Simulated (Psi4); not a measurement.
**GaH3F− ([GaFH3]-) at B2PLYP/cc-pVTZ (density fitting, density fitting for correlation, sweep point 9)**

What is the vertical electron affinity of GaH3F− ([GaFH3]-) at B2PLYP/cc-pVTZ (density fitting, density fitting for correlation, sweep point 9)? 

The calculation is run with Psi4 1.11.

4 further runs of the same task are left out: 4 for a known fault of the program.

### 1 The system as given

GaH3F− has 5 atoms, charge -1, and is taken as a singlet. SMILES: `[H][Ga-]([H])([H])[F]`. Geometry: a GFN2-xTB relaxation, a rough one for these elements and not checked as a minimum.

Bond lengths: Ga1–F2 1.780 Å, Ga1–H3 1.555 Å, Ga1–H4 1.553 Å, Ga1–H5 1.555 Å. Angles: F2–Ga1–H3 106.3°, F2–Ga1–H4 106.5°, F2–Ga1–H5 106.5°, H3–Ga1–H4 112.2°, H3–Ga1–H5 112.4°, H4–Ga1–H5 112.4°.

### 2 The energy at B2PLYP/cc-pVTZ (density fitting, density fitting for correlation, sweep point 9)

calc.inp reads:

```
memory 1.6 GB

molecule mol {
  -1 1
  Ga    -0.001630     0.000950    -0.092090
  F      0.012090    -0.018880     1.687450
  H      1.487040     0.011700    -0.540050
  H     -0.751680     1.294240    -0.514180
  H     -0.745820    -1.288010    -0.541120
  symmetry c1
}

set {
  reference rks
  puream true
  scf_type df
  dft_radial_points 99
  dft_spherical_points 590
  num_frozen_docc 10
}

energy_value, wavefunction = energy('b2plyp/cc-pVTZ', return_wfn=True)
```

On the command line:

```bash
$ psi4 -n 1 calc.inp calc.out
```

calc.out:

```text
[...]
  Running in c1 symmetry.
[...]
  Nuclear repulsion =  120.580453360537604
[...]
  Multiplicity = 1
[...]
  Nalpha       = 22
  Nbeta        = 22
[...]
    Number of basis functions: 115
[...]
   @DF-RKS iter   1: -2024.45694111904663   -2.33370e+00   1.93282e-02 ADIIS/DIIS
[...]
   @DF-RKS iter   9: -2026.05057264695461   -8.81657e-08   6.04270e-07 DIIS
[...]
    Orbital Energies [Eh]
    ---------------------
    Doubly Occupied:
       1A   -374.921963     2A    -46.598010     3A    -41.171989
       4A    -41.171985     5A    -41.171882     6A    -25.053892
       7A     -5.615878     8A     -3.819612     9A     -3.818682
      10A     -3.818673    11A     -1.045952    12A     -0.734589
      13A     -0.734569    14A     -0.731107    15A     -0.729359
      16A     -0.729343    17A     -0.327755    18A     -0.240860
      19A     -0.240850    20A     -0.218950    21A     -0.123187
      22A     -0.122953
[...]
  @DF-RKS Final Energy: -2026.05057264695461
   => Energetics <=
    Nuclear Repulsion Energy =            120.5804533605376037
    One-Electron Energy =               -3077.6935392401783247
    Two-Electron Energy =                 972.4711672064449886
    DFT Exchange-Correlation Energy =     -41.4086539737592432
    Empirical Dispersion Energy =           0.0000000000000000
    VV10 Nonlocal Energy =                  0.0000000000000000
    Total Energy =                      -2026.0505726469548335
[...]
 Multipole Moments:
 ------------------------------------------------------------------------------------
     Multipole            Electronic (a.u.)      Nuclear  (a.u.)        Total (a.u.)
 ------------------------------------------------------------------------------------
 L = 1.  Multiply by 2.5417464519 to convert [e a0] to [Debye]
 Dipole X            :          0.0002516           -0.0050553           -0.0048037
 Dipole Y            :         -0.0126534            0.0142607            0.0016073
 Dipole Z            :          1.1462504           -1.2459248           -0.0996744
 Magnitude           :                                                    0.0998030
[...]
```

Run time: 37 s. Hardware: 1 thread of AMD EPYC, shared host; peak memory 1.4 GiB.

### 3 Doublet [GaH3F]2− at the same level

job.inp reads:

```
memory 1600 MB

molecule geom {
  -2 2
  Ga    -0.001630     0.000950    -0.092090
  F      0.012090    -0.018880     1.687450
  H      1.487040     0.011700    -0.540050
  H     -0.751680     1.294240    -0.514180
  H     -0.745820    -1.288010    -0.541120
  units angstrom
  symmetry c1
}

set reference uks
set puream true
set scf_type df
set dft_radial_points 99
set dft_spherical_points 590
set num_frozen_docc 10
set maxiter 150

energy_value = energy("b2plyp/cc-pVTZ")
```

On the command line:

```bash
$ psi4 -i job.inp -o job.out -n 1
```

job.out:

```text
[...]
  Running in c1 symmetry.
[...]
  Nuclear repulsion =  120.580453360537604
[...]
  Multiplicity = 2
[...]
  Nalpha       = 23
  Nbeta        = 22
[...]
    Number of basis functions: 115
[...]
   @DF-UKS iter   1: -2023.70593494734203   -1.58270e+00   2.06112e-02 ADIIS/DIIS
[...]
   @DF-UKS iter  11: -2025.77503337423673   -1.87991e-07   4.79946e-07 DIIS
[...]
   @S^2 Observed:                7.517453357E-01
[...]
    Orbital Energies [Eh]
    ---------------------
    Alpha Occupied:
       1A   -374.721615     2A    -46.397018     3A    -40.971096
       4A    -40.971093     5A    -40.970911     6A    -24.864609
       7A     -5.415795     8A     -3.618995     9A     -3.618986
      10A     -3.618980    11A     -0.860849    12A     -0.534448
      13A     -0.534423    14A     -0.532911    15A     -0.529420
      16A     -0.529408    17A     -0.137851    18A     -0.054764
      19A     -0.054754    20A     -0.031337    21A      0.067816
      22A      0.068023    23A      0.311104
    Alpha Virtual:
      24A      0.426988    25A      0.427089    26A      0.438618
[...]
  @DF-UKS Final Energy: -2025.77503337423673
   => Energetics <=
    Nuclear Repulsion Energy =            120.5804533605376037
    One-Electron Energy =               -3086.0529674516574232
    Two-Electron Energy =                 981.1791979594401027
    DFT Exchange-Correlation Energy =     -41.4817172425573872
    Empirical Dispersion Energy =           0.0000000000000000
    VV10 Nonlocal Energy =                  0.0000000000000000
    Total Energy =                      -2025.7750333742369548
[...]
 Multipole Moments:
 ------------------------------------------------------------------------------------
     Multipole            Electronic (a.u.)      Nuclear  (a.u.)        Total (a.u.)
 ------------------------------------------------------------------------------------
 L = 1.  Multiply by 2.5417464519 to convert [e a0] to [Debye]
 Dipole X            :          0.0144860           -0.0050553            0.0094307
 Dipole Y            :         -0.0339067            0.0142607           -0.0196459
 Dipole Z            :          3.1392251           -1.2459248            1.8933003
 Magnitude           :                                                    1.8934257
[...]
```

It took 59 s on 1 thread of AMD EPYC, shared host; peak memory 1.4 GiB.

### 4 Outcome

Level: B2PLYP/cc-pVTZ (density fitting, density fitting for correlation, sweep point 9), 10 core orbitals frozen.

| quantity | value |
| --- | --- |
| singlet GaH3F−: total energy | -2026.20140 Eh |
| singlet GaH3F−: HOMO energy (SCF part's orbitals) | -3.35 eV |
| singlet GaH3F−: LUMO energy (SCF part's orbitals) | 6.61 eV |
| singlet GaH3F−: HOMO–LUMO gap (to an unbound level, set by the basis) | 9.95 eV |
| doublet [GaH3F]2−: total energy | -2025.93088 Eh |
| doublet [GaH3F]2−: HOMO energy (SCF part's orbitals) (highest over α and β) | 8.47 eV |
| doublet [GaH3F]2−: LUMO energy (SCF part's orbitals) (lowest over α and β) | 11.62 eV |
| doublet [GaH3F]2−: ⟨S²⟩ | 0.752 |
| vertical electron affinity (to the doublet dianion) | -7.361 eV |

What this shows: The dianion lies 7.36 eV (170 kcal/mol) above the anion: the electron isn't bound at this level, and such a value depends on the basis. Without diffuse functions anions come out too high. The HOMO (doublet [GaH3F]2−) lies at positive energy, 8.47 eV; only total energies tell whether the electron is bound.
